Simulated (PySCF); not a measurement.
# MnClO3 (MnO3Cl): levels of theory compared

Aim: a comparison of 6 runs (B3LYP/6-31G*, BLYP/6-31G*, PBE/6-31G*, PBE0/6-31G*, SVWN5/6-31G*, wB97M-V/6-31G*) of MnClO3 (MnO3Cl). Input form: a Python script.

Program for the calculation: PySCF 2.14.0.

## 1. The structure to begin with

The species is MnClO3 (5 atoms), meant as a singlet with charge 0. As SMILES, `[O]=[Mn](=[O])(=[O])[Cl]`. Geometry: a GFN2-xTB relaxation, a rough one for these elements and not checked as a minimum.

Bond lengths: O1–Mn2 1.473 Å, Mn2–O3 1.473 Å, Mn2–O4 1.473 Å, Mn2–Cl5 1.937 Å. Angles: O1–Mn2–O3 111.4°, O1–Mn2–O4 111.4°, O1–Mn2–Cl5 107.5°, O3–Mn2–O4 111.4°, O3–Mn2–Cl5 107.5°, O4–Mn2–Cl5 107.5°.

## 2. The energy at B3LYP/6-31G(d) (spherical functions) (run 1)

Contents of run.py:

```python
# MnO3Cl
from pyscf import gto, dft

mol = gto.M(
    atom='''
O     -0.527090    -0.361680     1.372250
Mn    -0.001200    -0.120450     0.017760
O      1.384870    -0.601200    -0.113180
O     -0.874320    -0.711900    -1.010350
Cl     0.017750     1.795220    -0.266480
''',
    spin=0,
    verbose=3,
    basis='6-31g*',
    max_memory=1860,
)

mf = dft.RKS(mol, xc='b3lyp')
mf.conv_tol = 1e-10
mf.grids.level = 5
mf.kernel()
if not mf.converged:
    mf = mf.newton().run(mf.mo_coeff, mf.mo_occ)

e_tot = mf.e_tot
print('E(%s) = %.9f' % ('B3LYP', e_tot))
```

The run is started by

```
$ OMP_NUM_THREADS=1 python run.py
```

Output:

```text
converged SCF energy = -1836.68467105918
E(B3LYP) = -1836.684671059
```

Run time: 35 s. Hardware: 1 thread of Intel Xeon at 2.70GHz, shared host; peak memory 0.49 GiB.

## 3. A single-point energy at BLYP/6-31G(d) (spherical functions) (run 2)

Contents of run.py:

```python
from pyscf import gto, dft

molecule = gto.Mole()
molecule.atom = '''
O     -0.996056    -0.683476     2.593177
Mn    -0.002268    -0.227618     0.033562
O      2.617025    -1.136103    -0.213879
O     -1.652225    -1.345296    -1.909285
Cl     0.033543     3.392474    -0.503574
'''
molecule.basis = '6-31g*'
molecule.unit = 'bohr'
molecule.max_memory = 1860
molecule.verbose = 4
molecule.charge = 0
molecule.spin = 0
molecule.build()

mf = dft.RKS(molecule, xc='blyp')
mf.conv_tol = 1e-10
mf.grids.level = 5
mf.kernel()
if not mf.converged:
    mf = mf.newton().run(mf.mo_coeff, mf.mo_occ)

energy = mf.e_tot
print('E = %.10f Eh' % energy)
```

The run is started by

```
$ OMP_NUM_THREADS=1 python run.py
```

Output:

```text
PySCF version 2.14.0

[INPUT] num. atoms = 5
[INPUT] num. electrons = 66
[INPUT] charge = 0
[INPUT] spin (= nelec alpha-beta = 2S) = 0
[INPUT] symmetry False subgroup None
[INPUT] Mole.unit = bohr
[INPUT] Symbol           X                Y                Z      unit          X                Y                Z       unit  Magmom
[INPUT]  1 O     -0.527090136000  -0.361679923411   1.372250172282 AA   -0.996056000000  -0.683476000000   2.593177000000 Bohr   0.0
[INPUT]  2 Mn    -0.001200173914  -0.120450258395   0.017760245553 AA   -0.002268000000  -0.227618000000   0.033562000000 Bohr   0.0
[INPUT]  3 O      1.384869990408  -0.601199816858  -0.113179892694 AA    2.617025000000  -1.136103000000  -0.213879000000 Bohr   0.0
[INPUT]  4 O     -0.874319817312  -0.711899985142  -1.010350111151 AA   -1.652225000000  -1.345296000000  -1.909285000000 Bohr   0.0
[INPUT]  5 Cl     0.017750191186   1.795219929439  -0.266479884812 AA    0.033543000000   3.392474000000  -0.503574000000 Bohr   0.0

[... 43 lines left out ...]
WARN: HOMO -0.328792524953931 == LUMO -0.328721171607719
[... 46 lines left out ...]
converged SCF energy = -1836.76966904732
E = -1836.7696690473 Eh
```

Run time: 38 s. Hardware: 1 thread of Intel Xeon at 2.70GHz, shared host; peak memory 0.49 GiB.

Runs 3 to 5 aren't shown in full; the table further down has their settings and results.

## 4. A single-point energy at wB97M-V/6-31G(d) (spherical functions) (run 6)

Contents of calc.py:

```python
from pyscf import gto, dft

system = gto.M(
    atom=[
    ('O', (-0.527090, -0.361680, 1.372250)),
    ('Mn', (-0.001200, -0.120450, 0.017760)),
    ('O', (1.384870, -0.601200, -0.113180)),
    ('O', (-0.874320, -0.711900, -1.010350)),
    ('Cl', (0.017750, 1.795220, -0.266480)),
],
    max_memory=1860,
    basis='6-31g*',
    verbose=4,
)

myscf = dft.RKS(system)
myscf.xc = 'wb97m-v'
myscf.grids.level = 5
myscf.conv_tol = 1e-10
myscf.nlcgrids.level = 1
myscf.kernel()
if not myscf.converged:
    myscf = myscf.newton().run(myscf.mo_coeff, myscf.mo_occ)

etot = myscf.e_tot
print('Final energy', etot)
```

The run is started by

```
$ OMP_NUM_THREADS=1 python calc.py
```

Output:

```text
PySCF version 2.14.0

[INPUT] num. atoms = 5
[INPUT] num. electrons = 66
[INPUT] charge = 0
[INPUT] spin (= nelec alpha-beta = 2S) = 0
[INPUT] symmetry False subgroup None
[INPUT] Mole.unit = angstrom
[INPUT] Symbol           X                Y                Z      unit          X                Y                Z       unit  Magmom
[INPUT]  1 O     -0.527090000000  -0.361680000000   1.372250000000 AA   -0.996055742997  -0.683476144733   2.593176674434 Bohr   0.0
[INPUT]  2 Mn    -0.001200000000  -0.120450000000   0.017760000000 AA   -0.002267671349  -0.227617511704   0.033561535972 Bohr   0.0
[INPUT]  3 O      1.384870000000  -0.601200000000  -0.113180000000 AA    2.617025018126  -1.136103346089  -0.213879202778 Bohr   0.0
[INPUT]  4 O     -0.874320000000  -0.711900000000  -1.010350000000 AA   -1.652225345230  -1.345296028078  -1.909284789954 Bohr   0.0
[INPUT]  5 Cl     0.017750000000   1.795220000000  -0.266480000000 AA    0.033542638711   3.392474133342  -0.503574217674 Bohr   0.0

[... 51 lines left out ...]
WARN: HOMO -0.478035893569119 == LUMO -0.4779431541791
[... 42 lines left out ...]
converged SCF energy = -1836.46228147855
Final energy -1836.4622814785466
```

Run time: 4.2 min. Hardware: 1 thread of Intel Xeon at 2.70GHz, shared host; peak memory 0.5 GiB.

## 5. Overview of the runs

| run | level | nlc grid | energy (Eh) | dipole moment (D) | HOMO energy (eV) | LUMO energy (eV) | wall time |
| --- | --- | --- | --- | --- | --- | --- | --- |
| 1 | B3LYP/6-31G* (spherical functions) | – | -1836.684671 | 0.37 | -9.57 | -4.85 | 35 s |
| 2 | BLYP/6-31G* (spherical functions) | – | -1836.769669 | 0.42 | -8.06 | -5.13 | 38 s |
| 3 | PBE/6-31G* (spherical functions) | – | -1836.108695 | 0.37 | -8.21 | -5.27 | 39 s |
| 4 | PBE0/6-31G* (spherical functions) | – | -1836.027986 | 0.31 | -9.88 | -4.69 | 38 s |
| 5 | SVWN5/6-31G* (spherical functions) | – | -1831.377583 | 0.48 | -8.40 | -5.50 | 22 s |
| 6 | wB97M-V/6-31G* (spherical functions) | 1 | -1836.462281 | 0.12 | -12.04 | -2.38 | 4.2 min |

## 6. Results

```
            quantity           value
 run 6: total energy  -1836.46228 Eh
run 6: dipole moment          0.12 D
  run 6: HOMO energy       -12.04 eV
  run 6: LUMO energy        -2.38 eV
run 6: HOMO–LUMO gap         9.66 eV
```

In words: The dipole moment (its size) runs from 0.12 D (wB97M-V/6-31G*) to 0.48 D (SVWN5/6-31G*). The HOMO–LUMO gap runs from 2.90 eV (SVWN5/6-31G*) to 9.66 eV (wB97M-V/6-31G*). Totals of different functionals can't be ranked against each other. All runs together took 7 min, the longest 4.2 min.
